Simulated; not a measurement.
# SrLu4Ir3: stability and properties of the best candidate

A search for SrLu4Ir3 left this cell lowest. How does it stand further tests, what are its properties?

Program: an electronic-structure code. Level of theory: DFT PBE, scalar-relativistic, plane waves, PAW, unless a step names another level. These are calculated values, not measurements.

4 further runs of the same task are left out: 3 that didn't finish, 1 set aside as unsound or not needed.

**1. The starting structure**

It takes space group P4/mmm (No. 123, tetragonal). Conventional cell: a = 4.615 Å, b = 4.615 Å, c = 9.317 Å, α = 90.00°, β = 90.00°, γ = 90.00°. Sr (site symmetry 4/mmm) is surrounded by 8 Ir at 3.52 Å and 8 Lu at 3.74 Å. Lu (site symmetry 2mm) has 4 Ir at 2.83 to 2.87 Å as nearest neighbours. Around Ir (site symmetry 4/mmm) lie 8 Lu at 2.87 Å. Around Ir (site symmetry 4mm) lie 1 Ir at 2.62 Å and 4 Lu at 2.83 Å.

Structure file:

```cif
data_structure
_symmetry_space_group_name_H-M 'P 1'
_symmetry_Int_Tables_number 1
_cell_length_a 4.6152
_cell_length_b 4.6152
_cell_length_c 9.3171
_cell_angle_alpha 90.000
_cell_angle_beta 90.000
_cell_angle_gamma 90.000
_cell_volume 198.45
loop_
_atom_site_label
_atom_site_type_symbol
_atom_site_fract_x
_atom_site_fract_y
_atom_site_fract_z
_atom_site_occupancy
Sr1 Sr 0.50000 0.50000 0.50000 1
Lu1 Lu 0.00000 0.50000 0.18346 1
Lu2 Lu 0.50000 0.00000 0.18346 1
Lu3 Lu 0.00000 0.50000 0.81654 1
Lu4 Lu 0.50000 0.00000 0.81654 1
Ir1 Ir 0.50000 0.50000 0.00000 1
Ir2 Ir 0.00000 0.00000 0.35923 1
Ir3 Ir 0.00000 0.00000 0.64077 1
```

It came out lowest among 19 distinct ends of the trial cells. At a tolerance of 0.05 Å it has space group P4/mmm (No. 123).

**2. Electronic structure at the relaxed geometry**

input.yaml reads:

```yaml
crystal:
  lattice:
    - [4.6151981525, 0.0, 0.0]
    - [0.0, 4.6151981525, 0.0]
    - [0.0, 0.0, 9.3171058917]
  atoms:
    - { symbol: Sr, position: [0.5, 0.5, 0.5] }
    - { symbol: Lu, position: [0.0, 0.5, 0.1834589523] }
    - { symbol: Lu, position: [0.5, 0.0, 0.1834589523] }
    - { symbol: Lu, position: [0.0, 0.5, 0.8165410477] }
    - { symbol: Lu, position: [0.5, 0.0, 0.8165410477] }
    - { symbol: Ir, position: [0.5, 0.5, 0.0] }
    - { symbol: Ir, position: [0.0, 0.0, 0.3592255232] }
    - { symbol: Ir, position: [0.0, 0.0, 0.6407744768] }
basis:
  ecutwfc: 420
kpoints:
  mp_grid: { grid: [8, 8, 4] }
  band_path:
    path:
      - [[0.0, 0.0, 0.0], [0.0, 0.5, 0.0], [0.5, 0.5, 0.0], [0.0, 0.0, 0.0], [0.0, 0.0, 0.5], [0.0, 0.5, 0.5], [0.5, 0.5, 0.5], [0.0, 0.0, 0.5]]
      - [[0.0, 0.5, 0.0], [0.0, 0.5, 0.5]]
      - [[0.5, 0.5, 0.0], [0.5, 0.5, 0.5]]
    npoints: 14
hamiltonian:
  xc: pbe
scf:
  occupations: { method: gaussian, width: 0.1 }
  n_extra_bands: 20
output:
  forces: true
  stress: true
  eigenvalues: true
  populations: true
  dos: { projected: true, de: 0.02, nscf_kmesh: { grid: [10, 10, 5] } }
  bader: true
```

Run with:

```bash
$ dft run input.yaml --threads 1 --pin off --max-ram 2560MiB --backend cpu --events-out ev --progress --plain --runs-dir out
```

The program printed:

```text
Warning: RAYON_NUM_THREADS=4 ignored (pool sized by the plan → 1); use --threads N
Lu: projections on atomic orbitals take those of the free atom [Kr 4d10] 4f14 5s2 5p6 5d1 6s2, of charge +0.00 (hamiltonian.pseudopotentials.projection_atoms); the dataset's partial waves leave at most 5.1e-5 of an orbital's norm unspanned inside its sphere
scf.n_extra_bands = 20 over 81 filled bands (N_el = 161.0): the run solves 101 bands
Engine: dft, x86_64-unknown-linux-gnu
Pseudopotentials: kind: paw
Pseudopotential: Sr, paw, valence charge 10, recommended cutoff 420 eV (normal), Sr.paw
Pseudopotential: Lu, paw, valence charge 25, recommended cutoff 420 eV (normal), Lu.paw
Pseudopotential: Ir, paw, valence charge 17, recommended cutoff 420 eV (normal), Ir.paw
Functional definition: PBE
  parameter kappa = 0.804
  parameter beta = 0.06672455060314922
  exchange = pbe_x(kappa = kappa, mu = beta*pi^2/3)
  correlation = pbe_c(beta = beta)
Crystal: 8 atoms, lattice volume = 198.455 Å³
Basis set: ecut = 420 eV, 3887 PW (Γ), exchange–correlation on 64×64×128 points (8 copies of the dense FFT grid, shifted against one another)
Bands: 101, of which v1, the nominal top of the filled ones, is band 81 counted from 1 (80 counted from 0)
Symmetry: 16 space group operations
Space group: P4/mmm (ITA 123), of the structure as read, at distance tolerance 5.8e-5 Å
k-points: 45 of 256
Non-local potential: Sr, projectors of the file, l = 0: 3, l = 1: 2, l = 2: 2
Non-local potential: Lu, projectors of the file, l = 0: 3, l = 1: 2, l = 2: 2, l = 3: 3
Non-local potential: Ir, projectors of the file, l = 0: 3, l = 1: 2, l = 2: 2, l = 3: 1
PAW form: soft (Blöchl's): semilocal exchange-correlation on the pseudo side does not see the compensation charge
PAW one-centre angular grid: Sr, 110 points (default); XC on 64 Gauss nodes
PAW one-centre angular grid: Lu, 590 points (default); XC on 64 Gauss nodes
PAW one-centre angular grid: Ir, 590 points (default); XC on 64 Gauss nodes
Initial density: superposition of atomic densities (neutral atoms: chi_scale 0, normalization atom), corrected by the library's trained network
Initial wavefunctions: pseudopotential atomic-orbital guess
Functional: x = pbe(κ = 0.804, μ = 0.2195149727645171), c = pbe(β = 0.06672455060314922)
SCF iter   1: F=—  HF=-98285.235679 eV  |F-HF|=—  |Δ(HF+E_count)|=         —  Δρ=3.92e-3  dr2=4.71e-2  ethr=1.77e-3  ⟨swp⟩=8.7  Hψ=23890  notcnv=0  defer=59
preconditioner: auto → Kerker (q_TF=auto, 2.635 Å⁻¹)  [metal: Δε(μ)=0.015 eV  Ē_g=11.709 eV  σ=0.100 eV  W_gap=0.09  n_scr=54 (ndim 8)  ℏωp=29.7 eV  f_vac=0.008  D(μ)=5.03/eV (n_scr^D=38)]
SCF iter   2: F=—  HF=-98285.229013 eV  |F-HF|=—  |Δ(HF+E_count)|=   6.67e-3  Δρ=2.28e-3  dr2=2.13e-2  ethr=2.92e-5  ⟨swp⟩=2.6  Hψ=9449  notcnv=0  defer=88
SCF iter   3: F=—  HF=-98285.226888 eV  |F-HF|=—  |Δ(HF+E_count)|=   2.13e-3  Δρ=5.22e-4  dr2=1.20e-3  ethr=1.32e-5  ⟨swp⟩=2.0  Hψ=5666  notcnv=0  defer=88
SCF iter   4: F=—  HF=-98285.226847 eV  |F-HF|=—  |Δ(HF+E_count)|=   4.04e-5  Δρ=1.77e-4  dr2=9.25e-5  ethr=7.47e-7  ⟨swp⟩=2.2  Hψ=7391  notcnv=0  defer=88
SCF iter   5: F=—  HF=-98285.227405 eV  |F-HF|=—  |Δ(HF+E_count)|=   5.57e-4  Δρ=2.09e-4  dr2=6.81e-5  ethr=5.75e-8  ⟨swp⟩=3.5  Hψ=10441  notcnv=0  defer=88
SCF iter   6: F=—  HF=-98285.227319 eV  |F-HF|=—  |Δ(HF+E_count)|=   8.52e-5  Δρ=5.16e-5  dr2=8.68e-6  ethr=4.23e-8  ⟨swp⟩=3.0  Hψ=8918  notcnv=0  defer=88
SCF iter   7: F=—  HF=-98285.227204 eV  |F-HF|=—  |Δ(HF+E_count)|=   1.15e-4  Δρ=1.74e-5  dr2=2.34e-6  ethr=5.39e-9  ⟨swp⟩=2.1  Hψ=7518  notcnv=0  defer=88
SCF iter   8: F=—  HF=-98285.227204 eV  |F-HF|=—  |Δ(HF+E_count)|=   3.17e-7  Δρ=1.04e-5  dr2=6.56e-7  ethr=1.45e-9  ⟨swp⟩=2.0  Hψ=6364  notcnv=0  defer=88
SCF iter   9: F=-98285.227204 eV  HF=-98285.227204 eV  |F-HF|=3.81e-8  |Δ(HF+E_count)|=   6.42e-8  Δρ=3.00e-6  dr2=4.45e-8  ethr=6.21e-11  ⟨swp⟩=14.0  Hψ=35758  notcnv=0
SCF 1 converged in 9 iterations: F = -98285.227204 eV  dr2 = 4.45e-8
NSCF: frozen V_eff on 129 k-points
NSCF: frozen V_eff on 63 k-points
SCF converged after 9 iterations
Free energy (F): -98285.227204 eV
Harris-Foulkes:  -98285.227204 eV  (|F-HF|=3.81e-8)
Internal energy: -98285.200023 eV  (E = F + TS)
E sigma→0 (E₀):  -98285.213613 eV
Entropy (-TS):   -0.027181 eV (-3.398 meV/atom)
Fermi energy:    14.437448 eV
--- Per-component energies (eV) ---
  E_band       = -685.922055
  E_kinetic    = 3791.349638
  E_local      = -35911.021384  (includes V_loc(G=0)·N_el)
  E_nonlocal   = 2734.574054
  E_hartree    = 15064.771610
  E_xc         = -1850.359820
  E_vxc        = -2095.748308  (∫ρ·V_xc dr)
  E_paw        = -59865.568840  (= ΣΔE_a)
  E_vpaw       = 665.400023  (= ΣTr[D̂ρ^β])
  E_aug_tail   = 0.000337  (compensation charges beyond the density's cutoff)
  E_ewald      = -22248.945618
  E_smearing   = -0.027181  (= −TS)
  E_closure    = 0.000000  (closes the sum)
  Σ components = -98285.227204   (vs F -98285.227204, Δ=0.00e0)
--- Forces (eV/Å), atoms counted from 1 ---
  atom   1  Sr     0.00000000     0.00000000     0.00000000
  atom   2  Lu    -0.00000000     0.00000000    -0.00746233
  atom   3  Lu     0.00000000     0.00000000    -0.00746233
  atom   4  Lu    -0.00000000     0.00000000     0.00746233
  atom   5  Lu     0.00000000     0.00000000     0.00746233
  atom   6  Ir     0.00000000     0.00000000     0.00000000
  atom   7  Ir     0.00000000     0.00000000     0.00718599
  atom   8  Ir     0.00000000     0.00000000    -0.00718599
  max |Σ_I F_I| component: 2.78e-17 eV/Å
--- Stress (GPa, compression-positive) ---
       -0.007868       0.000000       0.000000
        0.000000      -0.007868       0.000000
        0.000000       0.000000      -0.006763
  P = ⅓ Tr σ = -0.0075 GPa (-0.075 kbar)
--- Band table (eV; the first three rows and the last of 45) ---
  k-point 0: bands = ["-76.9775", "-76.6238", "-76.6060", "-41.2427", "-41.2375", "-41.1993", "-41.1936", "-33.9287", "-33.8799", "-33.8799", "-33.7152", "-33.5129", "-33.5129", "-33.4832", "-33.4832", "-33.4197", "-20.8231", "-12.1605", "-12.1605", "-12.1535", "-12.1535", "-12.1025", "-11.9930", "-11.9375", "-11.8449", "-11.7450", "-11.7450", "-11.7353", "-11.7353", "-2.9460", "-2.7978", "-2.7978", "7.9636", "9.8784", "9.9005", "9.9094", "9.9508", "9.9561", "9.9561", "9.9630", "9.9680", "9.9680", "9.9732", "9.9829", "9.9829", "9.9905", "9.9905", "9.9918", "10.0035", "10.0072", "10.0077", "10.0077", "10.0165", "10.0165", "10.0333", "10.0333", "10.0431", "10.0463", "10.0486", "10.0486", "10.0503", "10.1774", "10.2263", "11.0999", "11.3131", "11.3131", "11.6971", "11.9701", "11.9701", "12.0348", "12.0348", "12.1737", "12.5908", "12.6385", "12.6613", "12.6920", "13.2067", "13.3395", "13.3395", "13.8205", "14.6726", "14.6726", "15.9652", "16.1797", "16.2627", "16.2627", "16.5839", "17.0730", "17.0730", "17.5017", "18.0275", "18.2794", "18.4981", "18.4981", "18.6778", "19.6267", "19.6267", "19.8974", "20.0284", "20.4538", "21.1905"]
  k-point 1: bands = ["-76.9775", "-76.6238", "-76.6060", "-41.2426", "-41.2375", "-41.1993", "-41.1936", "-33.9287", "-33.8799", "-33.8799", "-33.7152", "-33.5129", "-33.5129", "-33.4832", "-33.4832", "-33.4197", "-20.8231", "-12.1605", "-12.1605", "-12.1535", "-12.1535", "-12.1028", "-11.9930", "-11.9371", "-11.8450", "-11.7449", "-11.7449", "-11.7353", "-11.7353", "-2.9462", "-2.7978", "-2.7978", "8.0994", "9.2981", "9.9020", "9.9288", "9.9488", "9.9559", "9.9559", "9.9658", "9.9671", "9.9671", "9.9681", "9.9817", "9.9817", "9.9919", "9.9919", "9.9948", "10.0016", "10.0072", "10.0086", "10.0086", "10.0166", "10.0166", "10.0257", "10.0333", "10.0333", "10.0431", "10.0463", "10.0486", "10.0486", "10.0502", "10.8674", "11.2822", "11.3159", "11.3823", "11.7422", "11.9558", "11.9558", "12.0190", "12.0666", "12.0666", "12.3761", "12.5263", "12.7160", "12.7634", "12.9579", "13.2592", "13.2592", "14.0473", "14.8224", "14.8224", "15.8696", "16.1679", "16.1679", "16.4184", "16.6559", "17.0313", "17.0313", "17.5196", "17.9898", "18.1214", "18.4827", "18.5322", "18.5322", "19.7274", "19.7274", "20.0277", "20.3345", "20.5781", "21.1258"]
  k-point 2: bands = ["-76.9775", "-76.6238", "-76.6060", "-41.2426", "-41.2375", "-41.1993", "-41.1936", "-33.9287", "-33.8799", "-33.8799", "-33.7152", "-33.5129", "-33.5129", "-33.4832", "-33.4832", "-33.4197", "-20.8231", "-12.1604", "-12.1604", "-12.1536", "-12.1536", "-12.1032", "-11.9929", "-11.9368", "-11.8451", "-11.7449", "-11.7449", "-11.7353", "-11.7353", "-2.9464", "-2.7978", "-2.7978", "8.3491", "8.8225", "9.9035", "9.9302", "9.9467", "9.9556", "9.9556", "9.9661", "9.9661", "9.9662", "9.9689", "9.9810", "9.9810", "9.9928", "9.9928", "9.9977", "9.9993", "10.0073", "10.0096", "10.0096", "10.0168", "10.0168", "10.0175", "10.0333", "10.0333", "10.0431", "10.0463", "10.0486", "10.0486", "10.0501", "11.1537", "11.1589", "11.4880", "11.8048", "11.8501", "11.9473", "11.9473", "11.9827", "12.0618", "12.0940", "12.0940", "12.2205", "12.4693", "12.7714", "13.0779", "13.1862", "13.1862", "14.1835", "14.9820", "14.9820", "15.7865", "16.0646", "16.0646", "16.6609", "16.7142", "16.9634", "16.9634", "17.5403", "17.9324", "18.0129", "18.3386", "18.6544", "18.6544", "19.6600", "19.6600", "20.0269", "20.5974", "20.9538", "20.9805"]
  k-point 44: bands = ["-76.9774", "-76.6238", "-76.6060", "-41.2218", "-41.2218", "-41.2153", "-41.2153", "-33.9310", "-33.8786", "-33.8786", "-33.7166", "-33.5121", "-33.5121", "-33.4824", "-33.4824", "-33.4212", "-20.8197", "-12.2824", "-12.2406", "-12.1721", "-12.1527", "-12.0310", "-12.0310", "-11.8903", "-11.8903", "-11.7620", "-11.7440", "-11.6651", "-11.6535", "-2.9342", "-2.8468", "-2.8468", "9.8777", "9.9056", "9.9056", "9.9092", "9.9136", "9.9253", "9.9374", "9.9518", "9.9518", "9.9539", "9.9558", "9.9688", "9.9694", "9.9694", "9.9696", "9.9908", "9.9908", "10.0149", "10.0181", "10.0190", "10.0190", "10.0274", "10.0387", "10.0387", "10.0592", "10.0649", "10.0668", "10.0677", "10.5162", "11.0940", "11.0940", "11.0975", "11.3225", "11.6739", "11.6739", "11.6873", "11.8801", "11.8801", "12.0330", "12.1013", "12.1952", "12.7657", "12.7851", "12.9063", "13.0766", "13.9539", "13.9539", "14.2114", "14.2114", "14.2356", "15.3913", "16.0218", "16.0218", "16.1740", "16.1740", "16.4075", "16.5129", "16.8083", "16.9057", "17.1193", "17.1193", "17.8827", "18.7317", "18.7317", "19.2764", "19.2764", "19.2803", "20.1661", "20.3589"]
--- Löwdin populations: 8 sites ---
  site symbol       q [e]
     0     Sr      8.6665
     1     Lu     24.9975
     2     Lu     24.9975
     3     Lu     24.9975
     4     Lu     24.9975
     5     Ir     17.0199
     6     Ir     17.2865
     7     Ir     17.2865
  spilling = 0.004662 (of n_electrons = 161.000000)
--- Bader charges: 8 sites ---
  site symbol  charge [e]  shift [e]
     0     Sr      1.3188     0.0000
     1     Lu      1.3018     0.0001
     2     Lu      1.3018     0.0001
     3     Lu      1.3018     0.0001
     4     Lu      1.3018     0.0001
     5     Ir     -2.5887     0.0002
     6     Ir     -1.9686     0.0002
     7     Ir     -1.9686     0.0002
  estimated error of the sums over rays = 6.1e-4 e
```

Run time: 7.8 min. Hardware: 1 thread of Intel Xeon at 2.50GHz (Skylake/Cascade Lake), shared host; peak memory 1.6 GiB.

Site by site:

| atom | Löwdin electrons | Bader charge (e) | Bader volume (Å³) |
| --- | --- | --- | --- |
| Sr1 | 8.67 | +1.32 | 20.6 |
| Lu2 | 25.00 | +1.30 | 17.9 |
| Lu3 | 25.00 | +1.30 | 17.9 |
| Lu4 | 25.00 | +1.30 | 17.9 |
| Lu5 | 25.00 | +1.30 | 17.9 |
| Ir6 | 17.02 | -2.59 | 36.1 |
| Ir7 | 17.29 | -1.97 | 35.1 |
| Ir8 | 17.29 | -1.97 | 35.1 |

The Löwdin counts miss 0.75 of the 161 electrons, which the atomic orbitals do not span, so they are no charges.

From bands.tsv, the levels nearest the Fermi level at the path's corners, in eV from the Fermi level:

```tsv
point	band 77	band 78	band 79	band 80	band 81	band 82	band 83	band 84
Γ	-1.23	-1.10	-1.10	-0.62	0.23	0.23	1.53	1.74
X	-1.38	-1.20	-1.16	-1.13	-0.47	1.01	1.10	1.14
M	-1.49	-1.49	-1.34	-0.16	0.66	0.66	1.45	1.47
Γ	-1.23	-1.10	-1.10	-0.62	0.23	0.23	1.53	1.74
Z	-1.36	-1.25	-1.25	-0.25	0.55	0.55	1.35	1.63
R	-1.44	-1.36	-1.22	-0.18	0.29	0.71	0.97	0.99
A	-1.36	-0.48	-0.48	-0.23	-0.23	-0.20	0.95	1.58
Z	-1.36	-1.25	-1.25	-0.25	0.55	0.55	1.35	1.63
X	-1.38	-1.20	-1.16	-1.13	-0.47	1.01	1.10	1.14
R	-1.44	-1.36	-1.22	-0.18	0.29	0.71	0.97	0.99
M	-1.49	-1.49	-1.34	-0.16	0.66	0.66	1.45	1.47
A	-1.36	-0.48	-0.48	-0.23	-0.23	-0.20	0.95	1.58
```

States per cell in windows of 1 eV, from dos.tsv and pdos.tsv (zero at the Fermi level):

```
from  to  total  Lu 5d  Lu 4f  Ir 5d
  -6  -5   1.02   0.06   0.05   0.03
  -5  -4  58.29   0.48  55.31   0.67
  -4  -3   4.90   1.05   0.21   2.31
  -3  -2  16.62   2.77   0.28  11.95
  -2  -1  11.57   2.29   0.09   7.92
  -1   0   4.43   1.71   0.02   1.66
   0   1   4.42   2.64   0.01   0.55
   1   2   7.41   4.08   0.01   0.96
   2   3   8.03   5.07   0.01   1.25
   3   4   6.77   4.10   0.00   0.89
```

The solved bands begin to run out at 5.0 eV, so nothing above is shown.

Below -6 eV lie 64 or so more states.

(Continued in part 2 of 2.)
